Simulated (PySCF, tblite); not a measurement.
# C₃H₉AsSi: geometry, infrared bands and NMR shifts

Aim: predict the infrared bands and NMR shifts of C₃H₉AsSi (`[AsH2][SiH]1CCC1`).

Computed with tblite 0.8.0 and PySCF 2.14.0, with density-fitted response routines of our own, on a single molecule in the gas phase. Atoms are numbered from 0 throughout.

### Step 1. The starting structure

14 atoms, charge 0, multiplicity 1; geometry from: force field or distance geometry start.

Bonds of the start (Å): As0–Si1 2.31, Si1–C2 1.86, C2–C3 1.52, C3–C4 1.51, C4–Si1 1.84, As0–H5 1.57, As0–H6 1.57, Si1–H7 1.46, C2–H8 1.12, C2–H9 1.11, C3–H10 1.11, C3–H11 1.10, C4–H12 1.09, C4–H13 1.11.

### Step 2. Relaxing the molecule with GFN2-xTB

The job: settings as JSON, then the geometry in Å.

```
{"job": {"kind": "relax", "xc": "GFN2-xTB", "basis": "xTB"}, "charge": 0, "multiplicity": 1}
As     2.343600    -0.568100     0.788300
Si     0.301900     0.493800     0.944200
C     -0.303800     0.900100    -0.764700
C     -0.970000    -0.462800    -0.812100
C     -1.220800    -0.504900     0.681100
H      3.381400     0.532000     0.372700
H      2.363800    -1.609200    -0.389000
H      0.176000     1.551000     1.946700
H      0.497200     0.897200    -1.544700
H     -1.000500     1.760100    -0.794700
H     -1.905700    -0.402100    -1.399400
H     -0.248100    -1.236700    -1.116500
H     -1.304400    -1.480600     1.167900
H     -2.111400     0.129700     0.898100
```

The run is started by

```bash
$ OMP_NUM_THREADS=1 python probes_run.py task.json out
```

This one command runs all jobs of the session in turn.

Standard output:

```text
step      E/eV     max force
  0    -409.12576    2.245
  1    -409.38778    1.828
  2    -409.63492    1.241
  3    -409.89163    1.345
  4    -409.97640    0.738
  5    -410.02307    0.515
  6    -410.05818    0.460
  7    -410.08112    0.510
  8    -410.09904    0.299
  9    -410.11066    0.295
 10    -410.12075    0.290
 11    -410.13029    0.340
 12    -410.13814    0.241
 13    -410.14438    0.209
 14    -410.14972    0.232
 15    -410.15452    0.210
 16    -410.15919    0.201
 17    -410.16324    0.124
 18    -410.16596    0.134
 19    -410.16764    0.092
 20    -410.16915    0.121
 21    -410.17117    0.128
 22    -410.17409    0.178
 23    -410.17758    0.178
 24    -410.18081    0.165
 25    -410.18351    0.150
 26    -410.18592    0.153
 27    -410.18803    0.141
 28    -410.18944    0.097
 29    -410.19028    0.098
 30    -410.19109    0.084
 31    -410.19216    0.132
 32    -410.19332    0.119
 33    -410.19418    0.061
 34    -410.19470    0.051
 35    -410.19513    0.072
 36    -410.19564    0.087
 37    -410.19620    0.070
 38    -410.19671    0.056
 39    -410.19714    0.055
 40    -410.19755    0.075
 41    -410.19794    0.063
 42    -410.19827    0.052
 43    -410.19854    0.057
 44    -410.19884    0.059
 45    -410.19922    0.077
 46    -410.19965    0.067
 47    -410.20001    0.045
 48    -410.20023    0.032
 49    -410.20041    0.038
 50    -410.20064    0.048
 51    -410.20097    0.061
 52    -410.20141    0.062
 53    -410.20188    0.054
 54    -410.20231    0.051
 55    -410.20271    0.056
 56    -410.20315    0.058
 57    -410.20359    0.066
 58    -410.20393    0.047
 59    -410.20414    0.040
 60    -410.20429    0.038
 61    -410.20443    0.033
 62    -410.20455    0.030
 63    -410.20463    0.020
 64    -410.20468    0.019
 65    -410.20472    0.017
 66    -410.20476    0.021
 67    -410.20480    0.016
 68    -410.20482    0.010
```

The steps of the relaxation: (not every step is listed)

```csv
step,energy from step 0 (eV),largest force (eV/Å)
0,0.0000,2.2452
1,-0.2620,1.8277
2,-0.5092,1.2409
3,-0.7659,1.3451
4,-0.8506,0.7379
5,-0.8973,0.5146
6,-0.9324,0.4603
7,-0.9554,0.5101
8,-0.9733,0.2986
13,-1.0186,0.2088
18,-1.0402,0.1341
23,-1.0518,0.1775
28,-1.0637,0.0968
33,-1.0684,0.0608
38,-1.0709,0.0556
43,-1.0728,0.0567
48,-1.0745,0.0319
53,-1.0761,0.0535
58,-1.0782,0.0470
63,-1.0789,0.0199
64,-1.0789,0.0193
65,-1.0790,0.0170
66,-1.0790,0.0206
67,-1.0790,0.0161
68,-1.0791,0.0099
```

Distances of close pairs at the start and the end, largest changes first:

```csv
bond,before (Å),after (Å),change (Å)
Si1–C4,1.840,1.919,+0.079
As0–H6,1.572,1.500,-0.072
As0–H5,1.568,1.500,-0.068
Si1–C2,1.858,1.923,+0.065
As0–Si1,2.307,2.340,+0.033
C2–H8,1.118,1.089,-0.029
C4–H13,1.115,1.087,-0.027
C3–C4,1.515,1.538,+0.023
```

The next job starts from the end point, and lists it.

### Step 3. Infrared spectrum with GFN2-xTB

The job: settings as JSON, then the geometry in Å.

```
{"job": {"kind": "ir", "xc": "GFN2-xTB", "basis": "xTB"}, "charge": 0, "multiplicity": 1}
As     2.413221    -0.631419     1.170840
Si     0.407809     0.539695     0.886380
C     -0.202291     0.871680    -0.906654
C     -1.126480    -0.355496    -0.827217
C     -1.118637    -0.606522     0.689950
H      3.198962     0.464395     0.512700
H      2.264537    -1.302095    -0.162774
H      0.257333     1.669950     1.824276
H      0.517786     0.829332    -1.722562
H     -0.769295     1.793755    -1.016676
H     -2.121283    -0.182242    -1.237795
H     -0.685956    -1.200051    -1.358317
H     -1.012611    -1.656436     0.961203
H     -2.023774    -0.235018     1.164479
```

Standard output:

```text
mode    cm-1     km/mol
  1      54.8      1.15
  2      60.6      0.56
  3     116.1      1.70
  4     151.5      2.82
  5     329.8      4.92
  6     509.3     72.31
  7     521.9     40.98
  8     562.4    127.82
  9     621.3     20.17
 10     671.4      1.88
 11     681.2     25.03
 12     701.0     40.99
 13     732.0    174.18
 14     802.1     26.58
 15     877.9     86.93
 16     989.6      0.26
 17     998.1      2.16
 18    1006.9    149.61
 19    1055.2      0.54
 20    1151.2      0.29
 21    1185.6      7.68
 22    1206.8      1.31
 23    1227.1      0.05
 24    1290.0      1.84
 25    1471.9      1.22
 26    1475.3      1.72
 27    1502.2      1.24
 28    1919.0    754.83
 29    1923.5    460.00
 30    2121.9    472.50
 31    2966.5      5.13
 32    2979.4     40.67
 33    2985.3     45.53
 34    2994.4     80.27
 35    3004.6     26.19
 36    3012.1     65.88
```

Which atoms move in the most intense modes:

```csv
cm⁻¹,km/mol,atoms
562,127.8,"H7 69 %, H6 18 %"
732,174.2,"Si1 20 %, H10 10 %"
878,86.9,"H11 16 %, H10 16 %, H13 14 %, H9 14 %"
1007,149.6,"H6 49 %, H5 49 %"
1919,754.8,"H5 77 %, H6 21 %"
1924,460.0,"H6 77 %, H5 21 %"
2122,472.5,H7 97 %
2994,80.3,"H11 46 %, H8 25 %, H12 11 %"
```

### Step 4. NMR shieldings: PBE0/pcSseg-1

Same as in step 3 but for these lines:

```diff
@@ -1,2 +1,2 @@
-{"job": {"kind": "ir", "xc": "GFN2-xTB", "basis": "xTB"}, "charge": 0, "multiplicity": 1}
+{"job": {"kind": "nmr", "xc": "PBE0", "basis": "pcSseg-1"}, "charge": 0, "multiplicity": 1}
 As     2.413221    -0.631419     1.170840
```

Method: GIAO PBE0/pcSseg-1 NMR shielding, non-relativistic, gas phase.

Standard output:

```text
coarse grid: 51536 points
cycle   1  E = -2644.2280352749  dE = -4.650e-01  |g| = 7.722e-01  |ddm| = 3.410e+00
cycle   2  E = -2644.1928290634  dE =  3.521e-02  |g| = 7.076e-01  |ddm| = 9.731e-01
cycle   3  E = -2644.2792562516  dE = -8.643e-02  |g| = 1.616e-01  |ddm| = 7.695e-01
cycle   4  E = -2644.2863312716  dE = -7.075e-03  |g| = 2.968e-02  |ddm| = 2.100e-01
cycle   5  E = -2644.2864976624  dE = -1.664e-04  |g| = 4.544e-03  |ddm| = 3.020e-02
cycle   6  E = -2644.2865022747  dE = -4.612e-06  |g| = 1.383e-03  |ddm| = 7.935e-03
final grid: 106976 points
cycle   7  E = -2644.2865162712  dE = -2.428e-08  |g| = 1.528e-03  |ddm| = 4.638e-03
cycle   8  E = -2644.2865161231  dE =  1.481e-07  |g| = 1.792e-03  |ddm| = 4.244e-03
cycle   9  E = -2644.2865169352  dE = -8.121e-07  |g| = 1.169e-04  |ddm| = 2.075e-03
cycle  10  E = -2644.2865169389  dE = -3.713e-09  |g| = 2.779e-05  |ddm| = 1.621e-04
cycle  11  E = -2644.2865169391  dE = -1.883e-10  |g| = 2.094e-06  |ddm| = 2.791e-05
converged SCF energy = -2644.2865169391

GIAO shielding tensors (ppm)
atom      isotropic    diamagn.    paramagn.     s11        s22        s33       span
  0 As    1964.933    2878.577    -913.644   1850.064   1976.918   2067.817    217.753
  1 Si     348.635     878.768    -530.133    292.595    361.762    391.549     98.954
  2 C      166.079     252.707     -86.628    145.923    169.244    183.070     37.147
  3 C      165.189     250.609     -85.419    146.745    167.848    180.976     34.231
  4 C      171.513     252.676     -81.163    148.973    173.406    192.159     43.187
  5 H       29.788      29.105       0.684     22.886     24.032     42.448     19.562
  6 H       29.750      30.420      -0.670     22.311     25.184     41.755     19.445
  7 H       26.187      28.342      -2.155     22.608     24.854     31.099      8.491
  8 H       30.355      31.487      -1.132     26.648     28.080     36.336      9.687
  9 H       29.717      31.082      -1.365     26.176     27.658     35.317      9.141
 10 H       29.407      30.658      -1.250     24.681     26.935     36.606     11.926
 11 H       29.266      31.902      -2.635     26.656     27.074     34.069      7.414
 12 H       30.380      31.063      -0.683     26.455     28.141     36.544     10.090
 13 H       29.800      30.762      -0.962     26.193     27.609     35.598      9.406
```

It took 33 s on 1 thread of Arm Neoverse N1, shared host; peak memory 0.81 GiB.

Shifts follow as δ = σ(reference) − σ, with reference shieldings (ppm) from runs at the same level and on the same kind of geometry: ¹H TMS 31.72, ¹³C TMS 186.9, ²⁹Si TMS 349.2, ⁷⁵As AsH3 1989. The references are single molecules in the gas phase. Shifts against hydride references such as AlH4− lie on their own scale. Atoms listed in one row are averaged.

```csv
atoms,environment,σ (ppm),δ (ppm)
C3,sp3 CH2 in a ring,165.2,21.7
"C2, C4",sp3 CH2 bonded to Si,168.8,18.1
H7,"hydrogen on a silicon bonded to 2 C, As, in a 4-membered ring",26.19,5.53
H11,hydrogen on an sp3 CH2 in a ring,29.27,2.45
H10,hydrogen on an sp3 CH2 in a ring,29.41,2.31
"H9, H13",hydrogen on an sp3 CH2 bonded to Si,29.76,1.96
"H5, H6",hydrogen on an arsenic bonded to Si,29.77,1.95
"H8, H12",hydrogen on an sp3 CH2 bonded to Si,30.37,1.35
As0,"arsenic bonded to Si, 2 H",1965,24
Si1,"silicon bonded to 2 C, As, H, in a 4-membered ring",348.6,0.5
```

Charges from the same density, by scheme (e):

```csv
atoms,Mulliken,IAO,Hirshfeld,ESP fit
As0,-0.35,-0.05,0.03,-0.27
Si1,0.72,0.67,0.30,0.59
"C2, C4",-0.51,-0.54,-0.17,-0.56
C3,-0.23,-0.25,-0.07,0.34
```

Mayer bond orders: As0–Si1 0.95, Si1–C2 0.92, C2–C3 1.00, C3–C4 1.00, C4–Si1 0.93.

Ring of atoms Si1, C2, C3, C4: NICS(0) 1.3, NICS(1) -0.3, NICS(1)zz 5.1 ppm (means of both faces).

### Step 5. What came out

```
                                                               quantity                                   value
                              strongest single infrared mode (GFN2-xTB)                   1919 cm⁻¹, 755 km/mol
                                           zero-point energy (GFN2-xTB)                           65.6 kcal/mol
¹³C shifts against TMS (PBE0/pcSseg-1, means over atoms taken as alike)                          21.7, 18.1 ppm
 ¹H shifts against TMS (PBE0/pcSseg-1, means over atoms taken as alike)  5.53, 2.45, 2.31, 1.96, 1.95, 1.35 ppm
                               ⁷⁵As shifts against AsH3 (PBE0/pcSseg-1)                                  24 ppm
                                ²⁹Si shifts against TMS (PBE0/pcSseg-1)                                 0.5 ppm
```

Over 68 steps the energy fell by 1.079 eV; of the close pairs, Si1–C4 changed most, 1.840 to 1.919 Å. All 36 modes are real, so the xTB geometry is a minimum. The strongest single mode, at 1919 cm⁻¹, moves mainly H5. Unscaled tight-binding wavenumbers are off by several per cent, some by more. Its intensities can rank the bands wrongly. At PBE0/pcSseg-1: The widest tensor belongs to As0: span 218 ppm, with a paramagnetic part of -914 ppm. Spin-orbit coupling is left out, which matters for shieldings and couplings at and beside the heavy atoms.
